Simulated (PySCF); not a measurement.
# I−: NMR shieldings

Aim: compute the NMR shieldings of I− (`[I-]`).

Computed with PySCF 2.14.0 and routines of our own; the level stands in each step. Atoms count from 0.

## (1) The starting structure

1 atom, charge -1, multiplicity 1; geometry from: atom.

## (2) NMR shieldings: PBE/pcSseg-1 I:us-x2c-TZVPall-2c, spin–orbit

Job settings and geometry (Å):

```
{"job": {"xc": "PBE", "basis": {"default": "pcSseg-1", "I": "us-x2c-TZVPall-2c"}, "rel": "so", "kind": "hnmr"}, "charge": -1, "multiplicity": 1}
I      0.000000     0.000000     0.000000
```

With the program's defaults for keys left out, this is: PBE/pcSseg-1 I:us-x2c-TZVPall-2c GIAO NMR shielding, X2C with spin-orbit coupling, screened-nuclear two-electron part, Gaussian nuclei, gas phase.

Run with:

```bash
$ OMP_NUM_THREADS=1 python heavy_run.py task.json out
```

The driver reads the jobs from task.json and runs them one after another.

Log:

```text
spin-free SCF
coarse grid: 8032 points
cycle   1  E = -7115.2282198035  dE = -3.996e-01  |g| = 3.757e-01  |ddm| = 8.873e+00
cycle   2  E = -7115.2336885968  dE = -5.469e-03  |g| = 4.655e-01  |ddm| = 1.641e+00
cycle   3  E = -7115.2667715949  dE = -3.308e-02  |g| = 5.628e-02  |ddm| = 6.561e-01
cycle   4  E = -7115.2672144631  dE = -4.429e-04  |g| = 1.457e-02  |ddm| = 1.317e-01
cycle   5  E = -7115.2672560413  dE = -4.158e-05  |g| = 1.007e-03  |ddm| = 2.539e-02
cycle   6  E = -7115.2672563268  dE = -2.856e-07  |g| = 2.116e-05  |ddm| = 2.526e-03
final grid: 14048 points
cycle   7  E = -7115.2647149456  dE = -1.254e-06  |g| = 2.062e-03  |ddm| = 4.124e-04
cycle   8  E = -7115.2647149456  dE = -6.548e-11  |g| = 2.765e-05  |ddm| = 4.825e-05
converged SCF energy = -7115.2647149456
two-component SCF
cycle   1  E = -7114.3307265947  dE = -7.114e+03  |FDS-SDF| = 5.765e+01
cycle   2  E = -7116.4884826953  dE = -2.158e+00  |FDS-SDF| = 9.238e-02
cycle   3  E = -7116.4884899465  dE = -7.251e-06  |FDS-SDF| = 1.497e-02
cycle   4  E = -7116.4884912596  dE = -1.313e-06  |FDS-SDF| = 8.151e-03
cycle   5  E = -7116.4884947959  dE = -3.536e-06  |FDS-SDF| = 1.083e-03
cycle   6  E = -7116.4884949176  dE = -1.217e-07  |FDS-SDF| = 4.583e-05
cycle   7  E = -7116.4884949181  dE = -4.793e-10  |FDS-SDF| = 5.598e-06
converged, E = -7116.4884949181

Field gradients (au) and densities at the nuclei (bohr^-3)
atom        Vxx        Vyy        Vzz        centre      nuclear mean
  0 I      0.0000     0.0000    -0.0001     227882.548     225823.581
without picture change
  0 I                           -0.0001                    484259.707

Core orbital energies (eV)
atom   shell        mean    spread
  0 I  1s       -32906.274   0.000
  0 I  2s        -5076.655   0.000
  0 I  3s        -1017.610   0.000
  0 I  4s         -171.246   0.000
  0 I  2p1/2     -4761.718   0.000
  0 I  2p3/2     -4464.796   0.000
  0 I  3p1/2      -887.697   0.000
  0 I  3p3/2      -831.670   0.000
  0 I  4p1/2      -125.966   0.000
  0 I  4p3/2      -115.034   0.000
  0 I  3d3/2      -602.915   0.000
  0 I  3d5/2      -591.308   0.000
  0 I  4d3/2       -42.232   0.000
  0 I  4d5/2       -40.534   0.000

Shielding tensors (ppm)
atom      isotropic    diamagn.    paramagn.     s11        s22        s33       span
  0 I      6782.93     5097.94     1684.99    6782.92    6782.93    6782.93       0.00
```

Wall time 6.8 s (1 thread of Arm Neoverse V1, shared host); peak memory 0.34 GiB.

Key values:

```
                       quantity       value
energy from spin-orbit coupling  -1.2238 Eh
```

## (3) NMR shieldings: PBE/pcSseg-1 I:us-x2c-TZVPall-2c, spin-free

Job settings and geometry (Å):

```
{"job": {"xc": "PBE", "basis": {"default": "pcSseg-1", "I": "us-x2c-TZVPall-2c"}, "rel": "sf", "kind": "hnmr"}, "charge": -1, "multiplicity": 1}
I      0.000000     0.000000     0.000000
```

Method: PBE/pcSseg-1 I:us-x2c-TZVPall-2c GIAO NMR shielding, spin-free X2C, Gaussian nuclei, gas phase.

Log:

```text
spin-free SCF
coarse grid: 8032 points
cycle   1  E = -7115.2282198035  dE = -3.996e-01  |g| = 3.757e-01  |ddm| = 8.873e+00
cycle   2  E = -7115.2336885968  dE = -5.469e-03  |g| = 4.655e-01  |ddm| = 1.641e+00
cycle   3  E = -7115.2667715949  dE = -3.308e-02  |g| = 5.628e-02  |ddm| = 6.561e-01
cycle   4  E = -7115.2672144631  dE = -4.429e-04  |g| = 1.457e-02  |ddm| = 1.317e-01
cycle   5  E = -7115.2672560413  dE = -4.158e-05  |g| = 1.007e-03  |ddm| = 2.539e-02
cycle   6  E = -7115.2672563268  dE = -2.856e-07  |g| = 2.116e-05  |ddm| = 2.526e-03
final grid: 14048 points
cycle   7  E = -7115.2647149456  dE = -1.254e-06  |g| = 2.062e-03  |ddm| = 4.124e-04
cycle   8  E = -7115.2647149456  dE = -6.548e-11  |g| = 2.765e-05  |ddm| = 4.825e-05
converged SCF energy = -7115.2647149456
check of the scalar solution
cycle   1  E = -7115.2647149456  dE = -7.115e+03  |FDS-SDF| = 6.477e+00
cycle   2  E = -7115.2665913955  dE = -1.876e-03  |FDS-SDF| = 4.095e-03
cycle   3  E = -7115.2665913964  dE = -8.449e-10  |FDS-SDF| = 1.803e-04
cycle   4  E = -7115.2665913963  dE =  1.082e-10  |FDS-SDF| = 1.463e-04
cycle   5  E = -7115.2665913973  dE = -1.052e-09  |FDS-SDF| = 1.551e-05
converged, E = -7115.2665913973

Field gradients (au) and densities at the nuclei (bohr^-3)
atom        Vxx        Vyy        Vzz        centre      nuclear mean
  0 I      0.0000     0.0000    -0.0001     227715.362     225656.395
without picture change
  0 I                           -0.0001                    484280.430

Core orbital energies (eV)
atom   shell        mean    spread
  0 I  1s       -32908.423   0.000
  0 I  2s        -5077.071   0.000
  0 I  3s        -1017.715   0.000
  0 I  4s         -171.278   0.000
  0 I  2p        -4559.762   0.000
  0 I  3p         -849.646   0.000
  0 I  4p         -118.546   0.000
  0 I  3d         -596.002   0.000
  0 I  4d          -41.230   0.000

Shielding tensors (ppm)
atom      isotropic    diamagn.    paramagn.     s11        s22        s33       span
  0 I      5715.56     5562.69      152.87    5715.55    5715.56    5715.56       0.00
```

Wall time 1.8 s (1 thread of Arm Neoverse V1, shared host); peak memory 0.34 GiB.

## (4) NMR shieldings: PBE/pcSseg-1 I:us-x2c-TZVPall-2c in water, spin–orbit

Job settings and geometry (Å):

```
{"job": {"xc": "PBE", "basis": {"default": "pcSseg-1", "I": "us-x2c-TZVPall-2c"}, "rel": "so", "solvent": "water", "kind": "hnmr"}, "charge": -1, "multiplicity": 1}
I      0.000000     0.000000     0.000000
```

Level: PBE/pcSseg-1 I:us-x2c-TZVPall-2c GIAO NMR shielding, X2C with spin-orbit coupling, screened-nuclear two-electron part, Gaussian nuclei, IEF-PCM water.

Log:

```text
spin-free SCF
coarse grid: 8032 points
cycle   1  E = -7115.3312982895  dE = -5.025e-01  |g| = 3.695e-01  |ddm| = 8.873e+00
cycle   2  E = -7115.3364621011  dE = -5.164e-03  |g| = 4.532e-01  |ddm| = 1.589e+00
cycle   3  E = -7115.3671564103  dE = -3.069e-02  |g| = 5.443e-02  |ddm| = 6.308e-01
cycle   4  E = -7115.3675436450  dE = -3.872e-04  |g| = 1.451e-02  |ddm| = 1.253e-01
cycle   5  E = -7115.3675849624  dE = -4.132e-05  |g| = 9.533e-04  |ddm| = 2.540e-02
cycle   6  E = -7115.3675852200  dE = -2.576e-07  |g| = 1.951e-05  |ddm| = 2.401e-03
final grid: 14048 points
cycle   7  E = -7115.3650438714  dE = -1.254e-06  |g| = 2.062e-03  |ddm| = 4.105e-04
cycle   8  E = -7115.3650438714  dE = -5.184e-11  |g| = 2.854e-05  |ddm| = 4.418e-05
converged SCF energy = -7115.3650438714
two-component SCF
cycle   1  E = -7114.4310437963  dE = -7.114e+03  |FDS-SDF| = 5.765e+01
cycle   2  E = -7116.5887964898  dE = -2.158e+00  |FDS-SDF| = 9.237e-02
cycle   3  E = -7116.5888037926  dE = -7.303e-06  |FDS-SDF| = 1.493e-02
cycle   4  E = -7116.5888051168  dE = -1.324e-06  |FDS-SDF| = 8.078e-03
cycle   5  E = -7116.5888085447  dE = -3.428e-06  |FDS-SDF| = 1.073e-03
cycle   6  E = -7116.5888086628  dE = -1.181e-07  |FDS-SDF| = 4.491e-05
cycle   7  E = -7116.5888086632  dE = -4.447e-10  |FDS-SDF| = 5.503e-06
converged, E = -7116.5888086632

Field gradients (au) and densities at the nuclei (bohr^-3)
atom        Vxx        Vyy        Vzz        centre      nuclear mean
  0 I      0.0000     0.0000    -0.0001     227882.238     225823.274
without picture change
  0 I                           -0.0001                    484259.028

Core orbital energies (eV)
atom   shell        mean    spread
  0 I  1s       -32911.850   0.000
  0 I  2s        -5082.234   0.000
  0 I  3s        -1023.190   0.000
  0 I  4s         -176.831   0.000
  0 I  5s          -14.429   0.000
  0 I  2p1/2     -4767.297   0.000
  0 I  2p3/2     -4470.375   0.000
  0 I  3p1/2      -893.276   0.000
  0 I  3p3/2      -837.250   0.000
  0 I  4p1/2      -131.551   0.000
  0 I  4p3/2      -120.618   0.000
  0 I  3d3/2      -608.494   0.000
  0 I  3d5/2      -596.887   0.000
  0 I  4d3/2       -47.817   0.000
  0 I  4d5/2       -46.120   0.000

Shielding tensors (ppm)
atom      isotropic    diamagn.    paramagn.     s11        s22        s33       span
  0 I      6782.94     5098.03     1684.91    6782.94    6782.94    6782.94       0.00
```

Run time: 6.7 s. Hardware: 1 thread of Arm Neoverse V1, shared host; peak memory 0.34 GiB.

From this job:

```
                       quantity       value
energy from spin-orbit coupling  -1.2238 Eh
```

## (5) NMR shieldings: PBE/pcSseg-1 I:us-x2c-TZVPall-2c in water, spin-free

Job settings and geometry (Å):

```
{"job": {"xc": "PBE", "basis": {"default": "pcSseg-1", "I": "us-x2c-TZVPall-2c"}, "rel": "sf", "solvent": "water", "kind": "hnmr"}, "charge": -1, "multiplicity": 1}
I      0.000000     0.000000     0.000000
```

Level: PBE/pcSseg-1 I:us-x2c-TZVPall-2c GIAO NMR shielding, spin-free X2C, Gaussian nuclei, IEF-PCM water.

Log:

```text
spin-free SCF
coarse grid: 8032 points
cycle   1  E = -7115.3312982895  dE = -5.025e-01  |g| = 3.695e-01  |ddm| = 8.873e+00
cycle   2  E = -7115.3364621011  dE = -5.164e-03  |g| = 4.532e-01  |ddm| = 1.589e+00
cycle   3  E = -7115.3671564103  dE = -3.069e-02  |g| = 5.443e-02  |ddm| = 6.308e-01
cycle   4  E = -7115.3675436450  dE = -3.872e-04  |g| = 1.451e-02  |ddm| = 1.253e-01
cycle   5  E = -7115.3675849624  dE = -4.132e-05  |g| = 9.533e-04  |ddm| = 2.540e-02
cycle   6  E = -7115.3675852200  dE = -2.576e-07  |g| = 1.951e-05  |ddm| = 2.401e-03
final grid: 14048 points
cycle   7  E = -7115.3650438714  dE = -1.254e-06  |g| = 2.062e-03  |ddm| = 4.105e-04
cycle   8  E = -7115.3650438714  dE = -5.184e-11  |g| = 2.854e-05  |ddm| = 4.418e-05
converged SCF energy = -7115.3650438714
check of the scalar solution
cycle   1  E = -7115.3650438714  dE = -7.115e+03  |FDS-SDF| = 6.477e+00
cycle   2  E = -7115.3669205673  dE = -1.877e-03  |FDS-SDF| = 4.094e-03
cycle   3  E = -7115.3669205681  dE = -8.167e-10  |FDS-SDF| = 1.829e-04
cycle   4  E = -7115.3669205680  dE =  1.037e-10  |FDS-SDF| = 1.491e-04
cycle   5  E = -7115.3669205691  dE = -1.095e-09  |FDS-SDF| = 1.534e-05
converged, E = -7115.3669205691

Field gradients (au) and densities at the nuclei (bohr^-3)
atom        Vxx        Vyy        Vzz        centre      nuclear mean
  0 I      0.0000     0.0000    -0.0001     227715.050     225656.086
without picture change
  0 I                           -0.0001                    484279.750

Core orbital energies (eV)
atom   shell        mean    spread
  0 I  1s       -32913.999   0.000
  0 I  2s        -5082.650   0.000
  0 I  3s        -1023.295   0.000
  0 I  4s         -176.863   0.000
  0 I  5s          -14.439   0.000
  0 I  2p        -4565.341   0.000
  0 I  3p         -855.226   0.000
  0 I  4p         -124.130   0.000
  0 I  3d         -601.581   0.000
  0 I  4d          -46.816   0.000

Shielding tensors (ppm)
atom      isotropic    diamagn.    paramagn.     s11        s22        s33       span
  0 I      5715.64     5562.78      152.86    5715.64    5715.64    5715.64       0.00
```

Run time: 1.8 s. Hardware: 1 thread of Arm Neoverse V1, shared host; peak memory 0.34 GiB.

## (6) NMR shieldings: PBE/pcSseg-1 I:us-x2c-TZVPall-2c in dichloromethane, spin–orbit

Job settings and geometry (Å):

```
{"job": {"xc": "PBE", "basis": {"default": "pcSseg-1", "I": "us-x2c-TZVPall-2c"}, "rel": "so", "solvent": "dichloromethane", "kind": "hnmr"}, "charge": -1, "multiplicity": 1}
I      0.000000     0.000000     0.000000
```

With the program's defaults for keys left out, this is: PBE/pcSseg-1 I:us-x2c-TZVPall-2c GIAO NMR shielding, X2C with spin-orbit coupling, screened-nuclear two-electron part, Gaussian nuclei, IEF-PCM dichloromethane.

Log:

```text
spin-free SCF
coarse grid: 8032 points
cycle   1  E = -7115.3209391481  dE = -4.921e-01  |g| = 3.701e-01  |ddm| = 8.873e+00
cycle   2  E = -7115.3261336694  dE = -5.195e-03  |g| = 4.544e-01  |ddm| = 1.594e+00
cycle   3  E = -7115.3570605589  dE = -3.093e-02  |g| = 5.461e-02  |ddm| = 6.333e-01
cycle   4  E = -7115.3574532095  dE = -3.927e-04  |g| = 1.452e-02  |ddm| = 1.260e-01
cycle   5  E = -7115.3574945467  dE = -4.134e-05  |g| = 9.586e-04  |ddm| = 2.540e-02
cycle   6  E = -7115.3574948070  dE = -2.603e-07  |g| = 1.968e-05  |ddm| = 2.413e-03
final grid: 14048 points
cycle   7  E = -7115.3549534551  dE = -1.254e-06  |g| = 2.062e-03  |ddm| = 4.106e-04
cycle   8  E = -7115.3549534552  dE = -4.366e-11  |g| = 2.844e-05  |ddm| = 4.457e-05
converged SCF energy = -7115.3549534552
two-component SCF
cycle   1  E = -7114.4209545510  dE = -7.114e+03  |FDS-SDF| = 5.765e+01
cycle   2  E = -7116.5787075803  dE = -2.158e+00  |FDS-SDF| = 9.237e-02
cycle   3  E = -7116.5787148781  dE = -7.298e-06  |FDS-SDF| = 1.493e-02
cycle   4  E = -7116.5787162012  dE = -1.323e-06  |FDS-SDF| = 8.085e-03
cycle   5  E = -7116.5787196397  dE = -3.438e-06  |FDS-SDF| = 1.074e-03
cycle   6  E = -7116.5787197581  dE = -1.184e-07  |FDS-SDF| = 4.500e-05
cycle   7  E = -7116.5787197586  dE = -4.584e-10  |FDS-SDF| = 5.513e-06
converged, E = -7116.5787197586

Field gradients (au) and densities at the nuclei (bohr^-3)
atom        Vxx        Vyy        Vzz        centre      nuclear mean
  0 I      0.0000     0.0000    -0.0001     227882.269     225823.305
without picture change
  0 I                           -0.0001                    484259.096

Core orbital energies (eV)
atom   shell        mean    spread
  0 I  1s       -32911.289   0.000
  0 I  2s        -5081.673   0.000
  0 I  3s        -1022.629   0.000
  0 I  4s         -176.269   0.000
  0 I  5s          -13.863   0.000
  0 I  2p1/2     -4766.736   0.000
  0 I  2p3/2     -4469.814   0.000
  0 I  3p1/2      -892.715   0.000
  0 I  3p3/2      -836.689   0.000
  0 I  4p1/2      -130.989   0.000
  0 I  4p3/2      -120.056   0.000
  0 I  3d3/2      -607.933   0.000
  0 I  3d5/2      -596.326   0.000
  0 I  4d3/2       -47.256   0.000
  0 I  4d5/2       -45.558   0.000

Shielding tensors (ppm)
atom      isotropic    diamagn.    paramagn.     s11        s22        s33       span
  0 I      6782.94     5098.02     1684.92    6782.94    6782.94    6782.94       0.00
```

It took 6.8 s on 1 thread of Arm Neoverse V1, shared host; peak memory 0.34 GiB.

In short:

```
                       quantity       value
energy from spin-orbit coupling  -1.2238 Eh
```

## (7) NMR shieldings: PBE/pcSseg-1 I:us-x2c-TZVPall-2c in dichloromethane, spin-free

Job settings and geometry (Å):

```
{"job": {"xc": "PBE", "basis": {"default": "pcSseg-1", "I": "us-x2c-TZVPall-2c"}, "rel": "sf", "solvent": "dichloromethane", "kind": "hnmr"}, "charge": -1, "multiplicity": 1}
I      0.000000     0.000000     0.000000
```

Method: PBE/pcSseg-1 I:us-x2c-TZVPall-2c GIAO NMR shielding, spin-free X2C, Gaussian nuclei, IEF-PCM dichloromethane.

Log:

```text
spin-free SCF
coarse grid: 8032 points
cycle   1  E = -7115.3209391481  dE = -4.921e-01  |g| = 3.701e-01  |ddm| = 8.873e+00
cycle   2  E = -7115.3261336694  dE = -5.195e-03  |g| = 4.544e-01  |ddm| = 1.594e+00
cycle   3  E = -7115.3570605589  dE = -3.093e-02  |g| = 5.461e-02  |ddm| = 6.333e-01
cycle   4  E = -7115.3574532095  dE = -3.927e-04  |g| = 1.452e-02  |ddm| = 1.260e-01
cycle   5  E = -7115.3574945467  dE = -4.134e-05  |g| = 9.586e-04  |ddm| = 2.540e-02
cycle   6  E = -7115.3574948070  dE = -2.603e-07  |g| = 1.968e-05  |ddm| = 2.413e-03
final grid: 14048 points
cycle   7  E = -7115.3549534551  dE = -1.254e-06  |g| = 2.062e-03  |ddm| = 4.106e-04
cycle   8  E = -7115.3549534552  dE = -4.366e-11  |g| = 2.844e-05  |ddm| = 4.457e-05
converged SCF energy = -7115.3549534552
check of the scalar solution
cycle   1  E = -7115.3549534552  dE = -7.115e+03  |FDS-SDF| = 6.477e+00
cycle   2  E = -7115.3568301262  dE = -1.877e-03  |FDS-SDF| = 4.094e-03
cycle   3  E = -7115.3568301270  dE = -8.176e-10  |FDS-SDF| = 1.826e-04
cycle   4  E = -7115.3568301269  dE =  9.823e-11  |FDS-SDF| = 1.488e-04
cycle   5  E = -7115.3568301280  dE = -1.085e-09  |FDS-SDF| = 1.536e-05
converged, E = -7115.3568301280

Field gradients (au) and densities at the nuclei (bohr^-3)
atom        Vxx        Vyy        Vzz        centre      nuclear mean
  0 I      0.0000     0.0000    -0.0001     227715.081     225656.117
without picture change
  0 I                           -0.0001                    484279.818

Core orbital energies (eV)
atom   shell        mean    spread
  0 I  1s       -32913.438   0.000
  0 I  2s        -5082.089   0.000
  0 I  3s        -1022.734   0.000
  0 I  4s         -176.301   0.000
  0 I  5s          -13.873   0.000
  0 I  2p        -4564.780   0.000
  0 I  3p         -854.664   0.000
  0 I  4p         -123.569   0.000
  0 I  3d         -601.020   0.000
  0 I  4d          -46.254   0.000

Shielding tensors (ppm)
atom      isotropic    diamagn.    paramagn.     s11        s22        s33       span
  0 I      5715.63     5562.77      152.86    5715.63    5715.63    5715.63       0.00
```

It took 1.8 s on 1 thread of Arm Neoverse V1, shared host; peak memory 0.34 GiB.

## (8) Shieldings side by side

```
                                                                    run      I0   time
                   step 2, PBE/pcSseg-1 I:us-x2c-TZVPall-2c, spin–orbit  6782.9  6.8 s
                    step 3, PBE/pcSseg-1 I:us-x2c-TZVPall-2c, spin-free  5715.6  1.8 s
          step 4, PBE/pcSseg-1 I:us-x2c-TZVPall-2c in water, spin–orbit  6782.9  6.7 s
           step 5, PBE/pcSseg-1 I:us-x2c-TZVPall-2c in water, spin-free  5715.6  1.8 s
step 6, PBE/pcSseg-1 I:us-x2c-TZVPall-2c in dichloromethane, spin–orbit  6782.9  6.8 s
 step 7, PBE/pcSseg-1 I:us-x2c-TZVPall-2c in dichloromethane, spin-free  5715.6  1.8 s
```

## (9) Summary of results

| quantity | value |
| --- | --- |
| energy from spin-orbit coupling (step 2, PBE/pcSseg-1 I:us-x2c-TZVPall-2c, spin–orbit) | -1.2238 Eh |
| shieldings (step 2, PBE/pcSseg-1 I:us-x2c-TZVPall-2c, spin–orbit) | I0 6782.9 ppm |
| shieldings (step 3, PBE/pcSseg-1 I:us-x2c-TZVPall-2c, spin-free) | I0 5715.6 ppm |
| energy from spin-orbit coupling (step 4, PBE/pcSseg-1 I:us-x2c-TZVPall-2c in water, spin–orbit) | -1.2238 Eh |
| shieldings (step 4, PBE/pcSseg-1 I:us-x2c-TZVPall-2c in water, spin–orbit) | I0 6782.9 ppm |
| shieldings (step 5, PBE/pcSseg-1 I:us-x2c-TZVPall-2c in water, spin-free) | I0 5715.6 ppm |
| energy from spin-orbit coupling (step 6, PBE/pcSseg-1 I:us-x2c-TZVPall-2c in dichloromethane, spin–orbit) | -1.2238 Eh |
| shieldings (step 6, PBE/pcSseg-1 I:us-x2c-TZVPall-2c in dichloromethane, spin–orbit) | I0 6782.9 ppm |
| shieldings (step 7, PBE/pcSseg-1 I:us-x2c-TZVPall-2c in dichloromethane, spin-free) | I0 5715.6 ppm |

**Reading.** In steps 2, 3 the highest level lies above zero, so the outer electrons are held by the basis. A contracted two-component basis is stiff near heavy nuclei, so the absolute shieldings of the heavy atoms from it are rough. A continuum can't give the shift that close solvent molecules cause at an ion. I0 moves most between the runs, by 1067 ppm; the labels say what changes from run to run.
